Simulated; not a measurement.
# CuH2, CuH4, CuH6 and more: relaxing the atoms and harmonic vibrations, part 3 of 3

The task, for CuH2, CuH4, CuH6 and more: 11 runs in a chain (relaxing the atoms and harmonic vibrations).

DFT wB97X-V, Gaussian basis def2-TZVPP, and further levels as typed in the inputs. Earlier steps stand in the parts before.

### 13 Harmonic vibrations

It takes the final geometry of step 12.

input.yaml reads:

```yaml
crystal:
  periodic: [false, false, false]
  atoms:
    - { symbol: Cu, position_ang: [-0.05216118, -0.04210839, -0.06014573] }
    - { symbol: H, position_ang: [1.20257889, 0.70205499, 1.1630249] }
    - { symbol: H, position_ang: [0.82764454, 1.33020804, 0.92776641] }
    - { symbol: H, position_ang: [1.05849083, -1.30306858, -0.76181083] }
    - { symbol: H, position_ang: [1.09297268, -0.73730851, -1.29213107] }
    - { symbol: H, position_ang: [-0.7576874, 1.05798674, -1.31589586] }
    - { symbol: H, position_ang: [-1.30760235, 1.05802001, -0.76675536] }
    - { symbol: H, position_ang: [-1.30019076, -0.75288016, 1.06570373] }
    - { symbol: H, position_ang: [-0.76404525, -1.31290316, 1.04024381] }
total_charge: 1
basis:
  gaussian: { orbitals: def2-TZVPP }
hamiltonian:
  xc: { name: wB97X-V }
phonons: {}
```

Started as:

```
dft run input.yaml --threads 4 --pin off --max-ram 12288MiB --backend cpu --events-out ev --progress --plain --runs-dir out
```

The log of the run, shortened:

```text
Warning: RAYON_NUM_THREADS=4 ignored (pool sized by the plan → 4); use --threads N
[...]
Functional definition: wB97X-V
[...]
      + integral(e_c_pw_opposite_spin*poly(b97_u_opposite, cos0, cos1)) + vv10(b, c)
1032 factors; their error is unknown
237 factors; integrals over basis functions are off by at most 1.0e-5 eV
[...]
1032 factors; their error is unknown
237 factors; integrals over basis functions are off by at most 1.0e-5 eV
mean field -44757.90802781 eV, -1644.8227820225 hartree, gradient 9.1e-7 eV, S^2 0.000000; 0 other end points of the search recorded, 0 dependent functions left out
[...]
reference -44757.90802607 eV, -1644.8227819585 hartree; 18, 18 occupied and 158, 158 virtual orbitals, 1032 factors
[...]
1032 factors; their error is unknown
237 factors; integrals over basis functions are off by at most 1.0e-5 eV
```

### 14 The output, continued: c4-vib

Output, continued, shortened:

```text
mean field -44757.90798443 eV, -1644.8227804283 hartree, gradient 1.3e-6 eV, S^2 0.000000; 0 other end points of the search recorded, 0 dependent functions left out
[...]
reference -44757.90798269 eV, -1644.8227803643 hartree; 18, 18 occupied and 158, 158 virtual orbitals, 1032 factors
[...]
1032 factors; their error is unknown
237 factors; integrals over basis functions are off by at most 1.0e-5 eV
[...]
Atom 7 at    -1.300191    -0.752880     1.065704 Å, force     0.000398    -0.000299    -0.000069 eV/Å
Atom 8 at    -0.764045    -1.312903     1.040244 Å, force    -0.000126     0.000209     0.000121 eV/Å
Dipole moment:     0.005409     0.005511     0.005942 e Å
Vibrations: 22.70 86.49 89.24 97.73 206.94 245.58 248.88 279.29 282.41 591.49 700.12 705.63 714.75 870.54 1003.58 1012.54 1029.02 3950.07 3962.96 3970.90 4076.61 cm⁻¹, zero-point energy 1.496953 eV
```

It took 2.1 min on 4 threads of Arm Neoverse V2, shared host; peak memory 0.47 GiB.

Harmonic frequencies from the force constants, with rigid motions projected out (i: imaginary):

| mode | cm⁻¹ |
| --- | --- |
| 1 | 23 |
| 2 | 86 |
| 3 | 89 |
| 4 | 98 |
| 5 | 207 |
| 6 | 246 |
| 7 | 249 |
| 8 | 279 |
| 9 | 282 |
| 10 | 592 |
| 11 | 700 |
| 12 | 706 |
| 13 | 715 |
| 14 | 871 |
| 15 | 1004 |
| 16 | 1013 |
| 17 | 1029 |
| 18 | 3950 |
| 19 | 3963 |
| 20 | 3971 |
| 21 | 4077 |

### 15 Summary of results

The summary covers parts 1 to 3.

| step | system | level | energy above the lowest (eV) | charge | 2S+1 typed | ⟨S²⟩ | dipole (D) | time |
| --- | --- | --- | --- | --- | --- | --- | --- | --- |
| 2 | CuH2 | wB97X-V, Gaussian basis def2-TZVPP | 0.000 | 1 | 1 | 0.00 | n/a | 6.4 s |
| 3 | CuH2 | wB97X-V, Gaussian basis def2-TZVPP | 0.000 | 1 | 1 | 0.00 | n/a | 5.2 s |
| 4 | CuH2 | PBE, Gaussian basis def2-TZVPP | n/a | 1 | 1 | 0.00 | n/a | 1.7 s |
| 5 | CuH4 | wB97X-V, Gaussian basis def2-TZVPP | 0.000 | 1 | 1 | 0.00 | n/a | 8.6 s |
| 6 | CuH4 | wB97X-V, Gaussian basis def2-TZVPP | 0.000 | 1 | 1 | 0.00 | n/a | 8.1 s |
| 7 | CuH4 | PBE, Gaussian basis def2-TZVPP | n/a | 1 | 1 | 0.00 | n/a | 2.6 s |
| 8 | CuH6 | wB97X-V, Gaussian basis def2-TZVPP | 0.000 | 1 | 1 | 0.00 | n/a | 23 s |
| 9 | CuH6 | wB97X-V, Gaussian basis def2-TZVPP | 0.000 | 1 | 1 | 0.00 | n/a | 68 s |
| 11 | CuH6 | PBE, Gaussian basis def2-TZVPP | n/a | 1 | 1 | 0.00 | n/a | 3.7 s |
| 12 | CuH8 | wB97X-V, Gaussian basis def2-TZVPP | 0.000 | 1 | 1 | 0.00 | n/a | 70 s |
| 13 | CuH8 | wB97X-V, Gaussian basis def2-TZVPP | 0.000 | 1 | 1 | 0.00 | n/a | 2.1 min |

Energies compare only among runs of one formula, size, charge, level and basis; each such set counts from its lowest member.

| quantity | value |
| --- | --- |
| harmonic frequencies (step 3) | 794 to 3850 cm⁻¹ |
| zero-point energy (step 3) | 0.357 eV |
| harmonic frequencies (step 6) | -177 to 3897 cm⁻¹ |
| zero-point energy (step 6) | 0.753 eV |
| harmonic frequencies (step 9) | 260 to 3857 cm⁻¹ |
| zero-point energy (step 9) | 1.183 eV |
| harmonic frequencies (step 13) | 23 to 4077 cm⁻¹ |
| zero-point energy (step 13) | 1.497 eV |

What this shows: In step 3 all modes are real: a minimum. In step 6 one mode is imaginary: a first-order saddle point. In step 9 all modes are real: a minimum. In step 13 all modes are real: a minimum.
